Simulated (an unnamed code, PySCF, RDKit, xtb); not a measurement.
# Isomers of Ga2N2H6F2, a sample narrowed down, part 2 of 2

A sample of isomers of Ga2N2H6F2 is drawn. Aim: find which of them has the lowest free energy at 298.15 K, then its properties. The sample is small against all isomers, and the most stable one of this formula need not be in it.

xtb, the unnamed code and PySCF; isolated molecules. Earlier steps stand in the parts before.

### Step 11. c155a at CCSD(T)/def2-SVP

Contents of input.yaml:

```yaml
crystal:
  periodic: [false, false, false]
  atoms:
    - {symbol: F, position_ang: [-1.371523, 0.453286, 0.216698]}
    - {symbol: F, position_ang: [1.484244, -2.779571, 0.844998]}
    - {symbol: Ga, position_ang: [-1.351218, -0.186599, 1.866911]}
    - {symbol: Ga, position_ang: [0.553658, -2.343021, 2.286005]}
    - {symbol: "N", position_ang: [-1.326503, -2.172097, 1.624908]}
    - {symbol: N, position_ang: [0.593031, -0.343215, 2.310342]}
    - {symbol: H, position_ang: [-2.294386, 0.393571, 2.960930]}
    - {symbol: H, position_ang: [-1.379751, -2.412020, 0.632219]}
    - {symbol: H, position_ang: [-2.045631, -2.714815, 2.101025]}
    - {symbol: H, position_ang: [0.777118, -3.083832, 3.636673]}
    - {symbol: H, position_ang: [0.921674, 0.112340, 3.160540]}
    - {symbol: H, position_ang: [1.165077, 0.012517, 1.540891]}
basis:
  gaussian:
    orbitals: def2-SVP
correlation:
  method: ccsd_t
  frozen_orbitals: {Ga: 9, H: 0, "N": 1, F: 1}
```

The run is started by

```bash
$ dft run input.yaml --threads 2 --pin off --max-ram 6090MiB --events-out events.jsonl --progress --plain --runs-dir runs
```

Output, shortened:

```text
Warning: RAYON_NUM_THREADS=2 ignored (pool sized by the plan → 2); use --threads N
Functional definition: HF
  name "HF"
[...]
1490 factors; integrals over basis functions are off by at most 1.2e-3 eV
[...]
mean field -113124.08220680 eV, -4157.2333428431 hartree, gradient 7.6e-7 eV, S^2 0.000000; 0 other end points of the search recorded, 0 dependent functions left out
22 core orbitals not correlated: weight in the atoms' cores, before any rotation towards them, 1.000 or more for the frozen orbitals, at most 0.000 for the correlated occupied ones
reference -113124.08220680 eV, -4157.2333428431 hartree; 28, 28 occupied and 100, 100 virtual orbitals, 1490 factors
second order -31.60489182 eV of doubles, -0.00000000 eV of singles
cycle   1  -30.83687890 eV  change    7.7e-1 eV  update   1.4e-1
[...]
cycle   9  -31.89695816 eV  change    2.2e-5 eV  update   1.8e-5
perturbative correction -0.80453107 eV, -0.0295659715 hartree
Total energy: -113156.78369603 eV, -4158.4351004063 hartree
```

Run time: 98 s. Hardware: 2 threads of Arm Neoverse V1, shared host; peak memory 1.3 GiB.

### Step 12. The ranking

Energies in kcal/mol from c372a; G adds the thermal terms to the CCSD(T)/def2-SVP + MP2/def2-TZVPP - MP2/def2-SVP energy. The columns left of the relaxed level are at the tight-binding geometries.

```
label                              SMILES     spin  GFN2-xTB  HF/STO-3G  r2SCAN-D4/def2-SVP  PBE0-D4/def2-SVP  HF/def2-SVP  MP2/def2-SVP  CCSD(T)/def2-SVP + MP2/def2-TZVPP - MP2/def2-SVP    G  share at equilibrium     T1
c372a  [F][GaH-]1[NH2+][GaH-]([F])[NH2+]1  singlet       0.0        0.0                 0.0               0.0          0.0           0.0                                               0.0  0.0                88.7 %  0.013
c155a  [F][GaH-]1[NH2+][GaH-]([F])[NH2+]1  singlet      -1.0        1.6                 1.0               0.9          1.1           0.7                                               1.1  1.3                10.1 %  0.013
c427a    [F][Ga]1([F])[NH2][GaH2][NH2]1 ‡  singlet      13.7        3.1                 1.4               3.0          3.0           1.9                                               2.7  2.5                 1.2 %  0.012
c494b    [NH2][GaH]1[NH2][GaH]([F])[F]1 ‡  singlet      11.4        7.0                11.7              12.5         10.8          12.1                                              11.8  9.8               < 0.1 %  0.013
```

‡ marks the bonded skeleton alone, with all bonds drawn single: no Lewis structure was assigned that passes a check against the bond lengths.

Lowest found: c372a, `[F][GaH-]1[NH2+][GaH-]([F])[NH2+]1`, a singlet. Bond lengths: F1–Ga3 1.774 Å, F2–Ga4 1.774 Å, Ga3–N5 2.000 Å, Ga4–N5 2.000 Å, Ga3–N6 2.000 Å, Ga4–N6 2.000 Å, Ga3–H7 1.555 Å, N5–H8 1.021 Å, N5–H9 1.021 Å, Ga4–H10 1.555 Å, N6–H11 1.021 Å, N6–H12 1.021 Å. Some angles: F1–Ga3–N5 102.0°, F1–Ga3–N6 102.0°, N5–Ga3–N6 87.0°, F2–Ga4–N5 102.0°, F2–Ga4–N6 102.0°, N5–Ga4–N6 87.0°, Ga3–N5–Ga4 93.0°, Ga3–N6–Ga4 93.0°, F1–Ga3–H7 120.8°, N5–Ga3–H7 119.3°.

```xyz
12

F    -1.9585    0.6525    1.1661
F     1.2245   -3.1584    2.6679
Ga   -1.5198   -0.5302    2.4139
Ga    0.7883   -1.9768    1.4182
N    -1.1990   -2.1794    1.3297
N     0.4674   -0.3262    2.5003
H    -2.3333   -0.6331    3.7348
H    -1.6198   -2.1127    0.4023
H    -1.5105   -3.0596    1.7418
H     1.6036   -1.8760    0.0982
H     0.8891   -0.3910    3.4274
H     0.7777    0.5535    2.0864
```

### Step 13. Density, orbitals and dipole (PBE0/def2-SVPD)

Contents of input.yaml:

```yaml
crystal:
  periodic: [false, false, false]
  atoms:
    - symbol: F
      position_ang: [-1.958465, 0.652517, 1.166075]
    - symbol: F
      position_ang: [1.224479, -3.158382, 2.667887]
    - symbol: Ga
      position_ang: [-1.519842, -0.530177, 2.413854]
    - symbol: Ga
      position_ang: [0.788278, -1.976821, 1.418211]
    - symbol: "N"
      position_ang: [-1.199044, -2.179432, 1.329669]
    - symbol: N
      position_ang: [0.467450, -0.326188, 2.500301]
    - symbol: H
      position_ang: [-2.333291, -0.633054, 3.734833]
    - symbol: H
      position_ang: [-1.619769, -2.112670, 0.402285]
    - symbol: H
      position_ang: [-1.510526, -3.059568, 1.741782]
    - symbol: H
      position_ang: [1.603586, -1.876018, 0.098195]
    - symbol: H
      position_ang: [0.889109, -0.391007, 3.427396]
    - symbol: H
      position_ang: [0.777727, 0.553544, 2.086408]
basis:
  gaussian:
    orbitals: def2-SVPD
hamiltonian:
  xc: pbe0
output: {forces: true, orbitals: {seedname: orbitals}}
```

The run is started by

```bash
$ dft run input.yaml --threads 2 --pin off --max-ram 6090MiB --events-out events.jsonl --progress --plain --runs-dir runs
```

Output, shortened:

```text
Warning: RAYON_NUM_THREADS=2 ignored (pool sized by the plan → 2); use --threads N
[... 2 set-up lines as earlier in the session ...]
[...]
2026 factors; integrals over basis functions are off by at most 1.5e-3 eV
[...]
mean field -113231.62703542 eV, -4161.1855423983 hartree, gradient 1.5e-5 eV, S^2 0.000000; 0 other end points of the search recorded, 0 dependent functions left out
[...]
Atom 7 at    -1.619769    -2.112670     0.402285 Å, force     0.042387     0.002993     0.088372 eV/Å
Atom 8 at    -1.510526    -3.059568     1.741782 Å, force     0.036696     0.084816    -0.032594 eV/Å
Atom 9 at     1.603586    -1.876018     0.098195 Å, force    -0.023997    -0.005033     0.041810 eV/Å
Atom 10 at     0.889109    -0.391007     3.427396 Å, force    -0.042556    -0.003290    -0.088407 eV/Å
Atom 11 at     0.777727     0.553544     2.086408 Å, force    -0.036507    -0.084832     0.032936 eV/Å
Dipole moment:     0.000588     0.000134    -0.001293 e Å
```

Wall time 14 s (2 threads of Arm Neoverse V1, shared host); peak memory 0.81 GiB.

### Step 14. Electronic excitations (TD-PBE0/def2-SVPD)

An in-house driver calls PySCF's response routines at TD-PBE0/def2-SVPD; it has no typed input.

Output:

```text
coarse grid: 50504 points
cycle   1  E = -4161.0008361036  dE = -7.871e-01  |g| = 1.077e+00  |ddm| = 5.657e+00
cycle   2  E = -4160.6461813449  dE =  3.547e-01  |g| = 1.855e+00  |ddm| = 2.855e+00
cycle   3  E = -4161.1802524979  dE = -5.341e-01  |g| = 1.818e-01  |ddm| = 1.694e+00
cycle   4  E = -4161.1849501090  dE = -4.698e-03  |g| = 5.596e-02  |ddm| = 2.034e-01
cycle   5  E = -4161.1854638023  dE = -5.137e-04  |g| = 1.336e-02  |ddm| = 6.992e-02
cycle   6  E = -4161.1855012661  dE = -3.746e-05  |g| = 3.148e-03  |ddm| = 1.771e-02
cycle   7  E = -4161.1855029893  dE = -1.723e-06  |g| = 4.577e-04  |ddm| = 3.803e-03
final grid: 104008 points
cycle   8  E = -4161.1855574905  dE = -1.372e-07  |g| = 5.436e-04  |ddm| = 6.954e-03
cycle   9  E = -4161.1855574710  dE =  1.950e-08  |g| = 6.701e-04  |ddm| = 1.422e-03
cycle  10  E = -4161.1855575386  dE = -6.758e-08  |g| = 6.022e-05  |ddm| = 6.746e-04
cycle  11  E = -4161.1855575392  dE = -6.457e-10  |g| = 2.206e-05  |ddm| = 9.459e-05
converged SCF energy = -4161.1855575392

Static polarisability (au): isotropic 68.560, principal 63.082 63.937 78.661

Singlet excitations
state   eV       nm        f      main configurations
  1   7.1879    172.5   0.00000   H->L+1 0.95
  2   7.3468    168.8   0.11574   H->L 0.98
  3   7.7781    159.4   0.00000   H->L+2 0.93
  4   8.0228    154.5   0.00000   H-1->L 0.94
  5   8.1533    152.1   0.13025   H->L+3 0.88
  6   8.3009    149.4   0.09793   H-1->L+1 0.93
  7   8.3487    148.5   0.00000   H-2->L 0.84, H->L+4 0.14
  8   8.3880    147.8   0.12022   H-2->L+1 0.83, H->L+6 0.12

Triplet excitations (Tamm-Dancoff, eV): 6.8183 6.9044 7.4570
```

The roots found:

```
excited state  energy (eV)  strength
            1        7.188    0.0000
            2        7.347    0.1157
            3        7.778    0.0000
            4        8.023    0.0000
            5        8.153    0.1303
            6        8.301    0.0979
            7        8.349    0.0000
            8        8.388    0.1202
```

### Step 15. NMR shieldings (GIAO PBE0/pcSseg-1)

An in-house driver calls PySCF's response routines at GIAO PBE0/pcSseg-1; it has no typed input.

Output:

```text
coarse grid: 50504 points
cycle   1  E = -4161.1952913305  dE = -8.356e-01  |g| = 1.601e+00  |ddm| = 3.360e+00
cycle   2  E = -4160.7532887967  dE =  4.420e-01  |g| = 2.360e+00  |ddm| = 2.171e+00
cycle   3  E = -4161.4459868987  dE = -6.927e-01  |g| = 3.097e-01  |ddm| = 1.586e+00
cycle   4  E = -4161.4586371417  dE = -1.265e-02  |g| = 1.023e-01  |ddm| = 2.218e-01
cycle   5  E = -4161.4598914654  dE = -1.254e-03  |g| = 2.027e-02  |ddm| = 6.270e-02
cycle   6  E = -4161.4599750668  dE = -8.360e-05  |g| = 5.961e-03  |ddm| = 1.701e-02
cycle   7  E = -4161.4599809081  dE = -5.841e-06  |g| = 9.062e-04  |ddm| = 4.594e-03
final grid: 104008 points
cycle   8  E = -4161.4600191906  dE = -1.335e-07  |g| = 1.060e-03  |ddm| = 1.953e-03
cycle   9  E = -4161.4600190975  dE =  9.305e-08  |g| = 1.397e-03  |ddm| = 1.600e-03
cycle  10  E = -4161.4600193507  dE = -2.532e-07  |g| = 1.265e-04  |ddm| = 8.527e-04
cycle  11  E = -4161.4600193534  dE = -2.710e-09  |g| = 4.458e-05  |ddm| = 1.157e-04
cycle  12  E = -4161.4600193537  dE = -2.292e-10  |g| = 2.888e-06  |ddm| = 2.368e-05
converged SCF energy = -4161.4600193537

GIAO shielding tensors (ppm)
atom      isotropic    diamagn.    paramagn.     s11        s22        s33       span
  0 F      377.400     480.860    -103.460    326.912    392.899    412.389     85.477
  1 F      377.432     473.986     -96.554    327.019    392.860    412.418     85.399
  2 Ga    1510.583    2637.287   -1126.704   1383.419   1468.421   1679.910    296.491
  3 Ga    1510.578    2639.171   -1128.593   1383.400   1468.383   1679.951    296.551
  4 N      226.367     325.000     -98.633    212.355    233.085    233.660     21.305
  5 N      226.362     324.430     -98.068    212.349    233.082    233.656     21.306
  6 H       26.523      26.888      -0.365     20.193     20.552     38.823     18.631
  7 H       30.192      33.280      -3.088     23.916     25.343     41.318     17.402
  8 H       30.192      28.654       1.538     23.915     25.339     41.321     17.406
  9 H       26.523      28.038      -1.515     20.193     20.551     38.825     18.631
 10 H       30.192      29.202       0.990     23.915     25.339     41.321     17.406
 11 H       30.192      33.827      -3.635     23.916     25.344     41.317     17.401
```

Isotropic shieldings (absolute, not shifts):

```
atoms  shielding (ppm)
   F1            377.4
   F2            377.4
  Ga3           1510.6
  Ga4           1510.6
   N5            226.4
   N6            226.4
   H7            26.52
   H8            30.19
   H9            30.19
  H10            26.52
  H11            30.19
  H12            30.19
```

### Step 16. The cation at the same geometry (PBE0/def2-SVPD)

input.yaml: that of step 13 with these lines changed.

```diff
@@ -11,5 +11,5 @@
       position_ang: [0.788278, -1.976821, 1.418211]
+    - symbol: N
+      position_ang: [-1.199044, -2.179432, 1.329669]
     - symbol: "N"
-      position_ang: [-1.199044, -2.179432, 1.329669]
-    - symbol: N
       position_ang: [0.467450, -0.326188, 2.500301]
@@ -30,4 +30,7 @@
     orbitals: def2-SVPD
+total_charge: 1
+magnetization:
+  spin_polarized: true
+  initial_magnetization: 1
 hamiltonian:
   xc: pbe0
-output: {forces: true, orbitals: {seedname: orbitals}}
```

The run is started by

```bash
$ dft run input.yaml --threads 2 --pin off --max-ram 6090MiB --events-out events.jsonl --progress --plain --runs-dir runs
```

Output, shortened:

```text
Warning: RAYON_NUM_THREADS=2 ignored (pool sized by the plan → 2); use --threads N
[... 2 set-up lines as earlier in the session ...]
[...]
2004 factors; their error is unknown
[...]
mean field -113221.18978855 eV, -4160.8019806504 hartree, gradient 2.8e-5 eV, S^2 0.762281; 2 other end points of the search recorded, 0 dependent functions left out
reference -113221.18983357 eV, -4160.8019823050 hartree; 50, 49 occupied and 160, 161 virtual orbitals, 2004 factors
Total energy: -113221.18983357 eV, -4160.8019823050 hartree
```

Wall time 29 s (2 threads of Arm Neoverse V1, shared host); peak memory 1.2 GiB.

Difference from the parent: 10.44 eV.

### Step 17. The anion at the same geometry (PBE0/def2-SVPD)

Contents of input.yaml:

```yaml
crystal:
  periodic: [false, false, false]
  atoms:
    - {symbol: F, position_ang: [-1.958465, 0.652517, 1.166075]}
    - {symbol: F, position_ang: [1.224479, -3.158382, 2.667887]}
    - {symbol: Ga, position_ang: [-1.519842, -0.530177, 2.413854]}
    - {symbol: Ga, position_ang: [0.788278, -1.976821, 1.418211]}
    - {symbol: N, position_ang: [-1.199044, -2.179432, 1.329669]}
    - {symbol: "N", position_ang: [0.467450, -0.326188, 2.500301]}
    - {symbol: H, position_ang: [-2.333291, -0.633054, 3.734833]}
    - {symbol: H, position_ang: [-1.619769, -2.112670, 0.402285]}
    - {symbol: H, position_ang: [-1.510526, -3.059568, 1.741782]}
    - {symbol: H, position_ang: [1.603586, -1.876018, 0.098195]}
    - {symbol: H, position_ang: [0.889109, -0.391007, 3.427396]}
    - {symbol: H, position_ang: [0.777727, 0.553544, 2.086408]}
basis:
  gaussian:
    orbitals: def2-SVPD
total_charge: -1
magnetization:
  spin_polarized: true
  initial_magnetization: 1
hamiltonian:
  xc: pbe0
scf:
  lower_state_search: "off"
```

The run is started by

```bash
$ dft run input.yaml --threads 2 --pin off --max-ram 6090MiB --events-out events.jsonl --progress --plain --runs-dir runs
```

Output, shortened:

```text
Warning: RAYON_NUM_THREADS=2 ignored (pool sized by the plan → 2); use --threads N
[... 2 set-up lines as earlier in the session ...]
[...]
2026 factors; integrals over basis functions are off by at most 1.5e-3 eV
[...]
mean field -113230.91044269 eV, -4161.1592081011 hartree, gradient 6.1e-6 eV, S^2 0.750320; 0 other end points of the search recorded, 0 dependent functions left out
reference -113230.91048292 eV, -4161.1592095796 hartree; 51, 50 occupied and 159, 160 virtual orbitals, 2026 factors
Total energy: -113230.91048292 eV, -4161.1592095796 hartree
Checks for a lower state left out: stability, starts, cluster_reference, orbital_swaps, neighbouring_geometries, increment
```

It took 18 s on 2 threads of Arm Neoverse V1, shared host; peak memory 0.83 GiB.

Parent less the species with the added electron: -0.72 eV. The extra electron isn't bound at this geometry, so the number measures the basis, not the molecule.

### Step 18. The triplet at the same geometry (PBE0/def2-SVPD)

Contents of input.yaml:

```yaml
crystal:
  periodic: [false, false, false]
  atoms:
    - symbol: F
      position_ang: [-1.958465, 0.652517, 1.166075]
    - symbol: F
      position_ang: [1.224479, -3.158382, 2.667887]
    - symbol: Ga
      position_ang: [-1.519842, -0.530177, 2.413854]
    - symbol: Ga
      position_ang: [0.788278, -1.976821, 1.418211]
    - symbol: N
      position_ang: [-1.199044, -2.179432, 1.329669]
    - symbol: N
      position_ang: [0.467450, -0.326188, 2.500301]
    - symbol: H
      position_ang: [-2.333291, -0.633054, 3.734833]
    - symbol: H
      position_ang: [-1.619769, -2.112670, 0.402285]
    - symbol: H
      position_ang: [-1.510526, -3.059568, 1.741782]
    - symbol: H
      position_ang: [1.603586, -1.876018, 0.098195]
    - symbol: H
      position_ang: [0.889109, -0.391007, 3.427396]
    - symbol: H
      position_ang: [0.777727, 0.553544, 2.086408]
basis:
  gaussian:
    orbitals: def2-SVPD
hamiltonian:
  xc: {name: PBE0}
magnetization:
  spin_polarized: true
  initial_magnetization: 2
```

The run is started by

```bash
$ dft run input.yaml --threads 2 --pin off --max-ram 6090MiB --events-out events.jsonl --progress --plain --runs-dir runs
```

Output, shortened:

```text
Warning: RAYON_NUM_THREADS=2 ignored (pool sized by the plan → 2); use --threads N
[... 2 set-up lines as earlier in the session ...]
[...]
2026 factors; integrals over basis functions are off by at most 1.5e-3 eV
[...]
mean field -113224.69108203 eV, -4160.9306508126 hartree, gradient 4.0e-6 eV, S^2 2.010699; 7 other end points of the search recorded, 0 dependent functions left out
reference -113224.69114634 eV, -4160.9306531758 hartree; 51, 49 occupied and 159, 161 virtual orbitals, 2026 factors
Total energy: -113224.69114634 eV, -4160.9306531758 hartree
```

Run time: 92 s. Hardware: 2 threads of Arm Neoverse V1, shared host; peak memory 1.1 GiB.

It lies 6.94 eV above the singlet.

### Step 19. Summary of results

The summary covers parts 1 to 2.

| quantity | value |
| --- | --- |
| lowest structure found | [F][GaH-]1[NH2+][GaH-]([F])[NH2+]1, singlet |
| next finalist | [F][GaH-]1[NH2+][GaH-]([F])[NH2+]1, singlet, 1.3 kcal/mol higher in G |
| share at equilibrium, among the finalists | 88.7 % |
| funnel | 59 starts, 43 minima at GFN2-xTB, 13 screening runs, 4 relaxed, 4 ranked |
| dipole moment (PBE0/def2-SVPD) | 0.01 D |
| HOMO energy (PBE0/def2-SVPD) | -8.55 eV |
| LUMO energy (PBE0/def2-SVPD) | -0.30 eV |
| HOMO–LUMO gap (PBE0/def2-SVPD) | 8.26 eV |
| lowest excitation (TD-PBE0/def2-SVPD) | 7.19 eV (f = 0.000) |
| strongest of the states computed, same level | 8.15 eV (f = 0.130) |
| lowest triplet excitation, same level, Tamm-Dancoff | 6.82 eV |
| vertical ionisation energy | 10.44 eV |
| vertical electron affinity | -0.72 eV (unbound: the value depends on the basis) |
| vertical triplet less singlet | +6.94 eV |

In words: The lowest structure found is `[F][GaH-]1[NH2+][GaH-]([F])[NH2+]1`. The next finalist is drawn with the same bonds. At 1.3 kcal/mol the two aren't resolved. GFN2-xTB, HF/STO-3G, r2SCAN-D4/def2-SVP, PBE0-D4/def2-SVP, HF/def2-SVP and MP2/def2-SVP already put its bonding pattern lowest among the structures in one piece. 10 minima inside the window were never screened. Lowest found is not proven lowest: the search is finite, and each finalist counts with one conformer.
